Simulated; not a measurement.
# Exchange and kinetic functionals tested on atomic densities: Rh¹⁷⁺, Li²⁺, Nb⁵⁺, Sr³⁷⁺, Ba⁺, Fr

The task here is to estimate one member of a computed series from the others.

Method: non-relativistic Kohn-Sham, exchange-only LDA, spin-polarised, spherical densities, point nucleus; open shells are filled with parallel spins first. Code: a radial shooting solver on a logarithmic mesh, Libxc functionals.

### Starting point

```
species : Rh¹⁷⁺ ([Ar] 3d10), Li²⁺ (1s1), Nb⁵⁺ ([Kr]), Sr³⁷⁺ (1s1), Ba⁺ ([Xe] 6s1), Fr ([Rn] 7s1)
```

The first run:

Settings of this run:

```text
Z 45
configuration [Ar] 3d10
relativity non-relativistic
functional lda,
spin polarised
nucleus point
```

Started as:

```bash
$ python run_ks.py task.json out
```

All runs below come from this command, one after another.

Steps of the session up to this table: Rh¹⁷⁺, [Ar] 3d10.

One table of the session follows, with a row left open; its other results are not shown here.

It belongs to the step «Rh¹⁷⁺, [Ar] 3d10». Radial moments (bohr):

| level | <r> | outermost maximum (interpolated) | 90 % within | nodes |
| --- | --- | --- | --- | --- |
| 1s | 0.03388 | 0.0224 | 0.0603 | 0 |
| 2s | 0.1472 | 0.125 | 0.227 | 1 |
| 2p | ? | ? | ? | ? |
| 3s | 0.3984 | 0.361 | 0.585 | 2 |
| 3p | 0.3896 | 0.347 | 0.584 | 1 |
| 3d | 0.3599 | 0.287 | 0.567 | 0 |

Estimate the missing values for 2p.

The run gave: <r>: 0.1258; outermost maximum (interpolated): 0.0978; 90 % within: 0.204; nodes: 0. In the column «<r>» it lies between 1s (0.03388) and 2s (0.1472).

Time and hardware: 6 timed runs behind this needed 0.03 to 0.28 s of wall time each (median 0.14 s), on one thread of Arm Neoverse V2. The hosts were shared with other jobs, which can slow a run.
